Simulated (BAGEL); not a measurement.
**[C2H3BF2]+ (SMILES [CH2][CH+]B(F)F) at ROHF/def2-SVP (density fitting with qzvpp-jkfit)**

Aim: the vertical doublet–quartet gap of [C2H3BF2]+ at ROHF/def2-SVP (density fitting with qzvpp-jkfit), from 2 runs. 

The calculation is run with BAGEL 1.2.2.

6 further runs of the same task are left out: 4 that didn't finish, 2 set aside as unsound or not needed. Runs told in other sessions of the task aren't counted.

### Step 1. The molecule

[C2H3BF2]+: 8 atoms, total charge +1, spin state doublet. SMILES: `[CH2][CH+]B(F)F`. Geometry: relaxed at GFN2-xTB. This is one conformer, not always the lowest.

Bond lengths: C1–C2 1.301 Å, C2–B3 1.637 Å, B3–F4 1.282 Å, B3–F5 1.287 Å, C1–H6 1.097 Å, C1–H7 1.093 Å, C2–H8 1.093 Å. Angles: C1–C2–B3 124.9°, C2–B3–F4 119.7°, C2–B3–F5 117.5°, F4–B3–F5 122.8°, C1–C2–H8 126.5°, B3–C2–H8 108.6°, C2–C1–H6 123.1°, C2–C1–H7 126.7°, H6–C1–H7 110.2°.

### Step 2. A single-point energy at ROHF/def2-SVP (density fitting with qzvpp-jkfit)

Input file calc.json:

```json
{ "bagel" : [

{
  "title" : "molecule",
  "basis" : "svp",
  "df_basis" : "qzvpp-jkfit",
  "angstrom" : true,
  "geometry" : [
    { "atom" : "C", "xyz" : [      -0.748500,       0.710400,       0.762900 ] },
    { "atom" : "C", "xyz" : [      -0.432730,      -0.310060,       0.021100 ] },
    { "atom" : "B", "xyz" : [       0.991490,      -0.492460,      -0.764230 ] },
    { "atom" : "F", "xyz" : [       1.256660,      -1.602310,      -1.347520 ] },
    { "atom" : "F", "xyz" : [       1.797170,       0.511400,      -0.776640 ] },
    { "atom" : "H", "xyz" : [      -1.558300,       0.685020,       1.503220 ] },
    { "atom" : "H", "xyz" : [      -0.248520,       1.681760,       0.783270 ] },
    { "atom" : "H", "xyz" : [      -1.057280,      -1.183750,      -0.182100 ] }
  ]
},

{ "title" : "rohf", "charge" : 1, "nopen" : 1 },

{ "title" : "print", "file" : "orbitals.molden", "orbitals" : true }

]}
```

Launch:

```console
$ BAGEL_NUM_THREADS=1 BAGEL calc.json > calc.out
```

Log:

```text
* using 1 threads per process

  ===============================================================
  ===============================================================

  *** Geometry ***

  { "atom" : "C", "xyz" : [     -1.414460,      1.342461,      1.441672 ] },
  { "atom" : "C", "xyz" : [     -0.817741,     -0.585928,      0.039873 ] },
  { "atom" : "B", "xyz" : [      1.873645,     -0.930615,     -1.444185 ] },
  { "atom" : "F", "xyz" : [      2.374743,     -3.027927,     -2.546444 ] },
  { "atom" : "F", "xyz" : [      3.396159,      0.966406,     -1.467637 ] },
  { "atom" : "H", "xyz" : [     -2.944760,      1.294500,      2.840674 ] },
  { "atom" : "H", "xyz" : [     -0.469635,      3.178066,      1.480166 ] },
  { "atom" : "H", "xyz" : [     -1.997970,     -2.236963,     -0.344119 ] },

  Number of auxiliary basis functions:      433

  Since a DF basis is specified, we compute 2- and 3-index integrals:
    o Being stored without compression. Storage requirement is 0.025 GB

  Number of basis functions:       85
  Number of electrons      :       38

    * METHOD: MOLECULE                             0.30

  *** Open-shell HF ***

  === Nuclear Repulsion ===
   151.4004531613

      * DIIS with orbital gradients will be used.

  === ROHF iteration (svp) ===
      0       -300.32434610          0.03740616           0.15
      1       -300.48049988          0.02281321           0.15
      2       -300.52677402          0.01373001           0.15
      3       -300.55200463          0.00264320           0.15
      4       -300.55886418          0.00175428           0.15
      5       -300.56321831          0.00115332           0.15
      6       -300.56535046          0.00065071           0.15
      7       -300.56587469          0.00037707           0.15
      8       -300.56606715          0.00018545           0.15
      9       -300.56610346          0.00010748           0.15
     10       -300.56611157          0.00004013           0.15
     11       -300.56611346          0.00002091           0.15
     12       -300.56611417          0.00000944           0.15
     13       -300.56611442          0.00000514           0.16
     14       -300.56611462          0.00000295           0.15
     15       -300.56611468          0.00000176           0.15
     16       -300.56611473          0.00000103           0.15
     17       -300.56611473          0.00000047           0.15
     18       -300.56611474          0.00000023           0.15
     19       -300.56611474          0.00000010           0.15
     20       -300.56611474          0.00000006           0.15
     21       -300.56611474          0.00000003           0.15
     22       -300.56611474          0.00000002           0.15
     23       -300.56611474          0.00000001           0.15
    * SCF iteration converged.

    * S^2 (ROHF) is 0.7500

    * Permanent dipole moment:
           (    2.367834,    -0.807886,    -1.632326) a.u.

    * METHOD: ROHF                                 3.85

    * METHOD: PRINT                                0.02

  ===============================================================
```

It took 4.5 s on 1 thread of Arm Neoverse N1, shared host; peak memory 0.11 GiB.

### Step 3. The quartet at the same level

Input file job.json:

```json
{ "bagel" : [

{
  "title" : "molecule",
  "basis" : "svp",
  "df_basis" : "qzvpp-jkfit",
  "angstrom" : true,
  "geometry" : [
    { "atom" : "C", "xyz" : [   -0.748500,    0.710400,    0.762900 ] },
    { "atom" : "C", "xyz" : [   -0.432730,   -0.310060,    0.021100 ] },
    { "atom" : "B", "xyz" : [    0.991490,   -0.492460,   -0.764230 ] },
    { "atom" : "F", "xyz" : [    1.256660,   -1.602310,   -1.347520 ] },
    { "atom" : "F", "xyz" : [    1.797170,    0.511400,   -0.776640 ] },
    { "atom" : "H", "xyz" : [   -1.558300,    0.685020,    1.503220 ] },
    { "atom" : "H", "xyz" : [   -0.248520,    1.681760,    0.783270 ] },
    { "atom" : "H", "xyz" : [   -1.057280,   -1.183750,   -0.182100 ] }
  ]
},
{
  "title" : "rohf",
  "charge" : 1,
  "nopen" : 3
},
{
  "title" : "print",
  "file" : "orbitals.molden",
  "orbitals" : true
}

]}
```

Launch:

```console
$ BAGEL_NUM_THREADS=1 BAGEL job.json > job.out
```

Log:

```text
* using 1 threads per process

  ===============================================================
  ===============================================================

  *** Geometry ***

  { "atom" : "C", "xyz" : [     -1.414460,      1.342461,      1.441672 ] },
  { "atom" : "C", "xyz" : [     -0.817741,     -0.585928,      0.039873 ] },
  { "atom" : "B", "xyz" : [      1.873645,     -0.930615,     -1.444185 ] },
  { "atom" : "F", "xyz" : [      2.374743,     -3.027927,     -2.546444 ] },
  { "atom" : "F", "xyz" : [      3.396159,      0.966406,     -1.467637 ] },
  { "atom" : "H", "xyz" : [     -2.944760,      1.294500,      2.840674 ] },
  { "atom" : "H", "xyz" : [     -0.469635,      3.178066,      1.480166 ] },
  { "atom" : "H", "xyz" : [     -1.997970,     -2.236963,     -0.344119 ] },

  Number of auxiliary basis functions:      433

  Since a DF basis is specified, we compute 2- and 3-index integrals:
    o Being stored without compression. Storage requirement is 0.025 GB

  Number of basis functions:       85
  Number of electrons      :       38

    * METHOD: MOLECULE                             0.31

  *** Open-shell HF ***

  === Nuclear Repulsion ===
   151.4004531613

      * DIIS with orbital gradients will be used.

  === ROHF iteration (svp) ===
      0       -300.14801465          0.03644159           0.15
      1       -300.29365233          0.02326906           0.15
      2       -300.33595148          0.01436775           0.15
      3       -300.36133936          0.00165242           0.15
      4       -300.36330337          0.00108273           0.15
      5       -300.36459078          0.00066414           0.15
      6       -300.36527577          0.00029115           0.15
      7       -300.36552170          0.00016614           0.16
      8       -300.36557330          0.00009380           0.15
      9       -300.36559647          0.00003857           0.15
     10       -300.36560266          0.00001689           0.15
     11       -300.36560633          0.00000948           0.15
     12       -300.36560615          0.00000514           0.16
     13       -300.36560616          0.00000302           0.16
     14       -300.36560587          0.00000200           0.16
     15       -300.36560584          0.00000136           0.16
     16       -300.36560579          0.00000088           0.16
     17       -300.36560585          0.00000055           0.15
     18       -300.36560588          0.00000029           0.15
     19       -300.36560595          0.00000017           0.15
     20       -300.36560598          0.00000011           0.15
     21       -300.36560598          0.00000007           0.15
     22       -300.36560599          0.00000004           0.15
     23       -300.36560598          0.00000003           0.15
     24       -300.36560598          0.00000002           0.16
     25       -300.36560598          0.00000001           0.15
     26       -300.36560598          0.00000001           0.15
    * SCF iteration converged.

    * S^2 (ROHF) is 3.7500

    * Permanent dipole moment:
           (    1.831314,    -0.222237,    -1.061772) a.u.

    * METHOD: ROHF                                 4.35

    * METHOD: PRINT                                0.02

  ===============================================================
```

Run time: 5.1 s. Hardware: 1 thread of Arm Neoverse N1, shared host; peak memory 0.11 GiB.

### Step 4. Outcome

At ROHF/def2-SVP (density fitting with qzvpp-jkfit):

| quantity | value |
| --- | --- |
| doublet: total energy | -300.56611 Eh |
| doublet: ⟨S²⟩ | 0.750 |
| quartet: total energy | -300.36561 Eh |
| quartet: ⟨S²⟩ | 3.750 |
| vertical energy of the quartet above the doublet | 5.456 eV |

In words: At this shape the quartet lies 5.46 eV (526 kJ/mol) above the doublet.
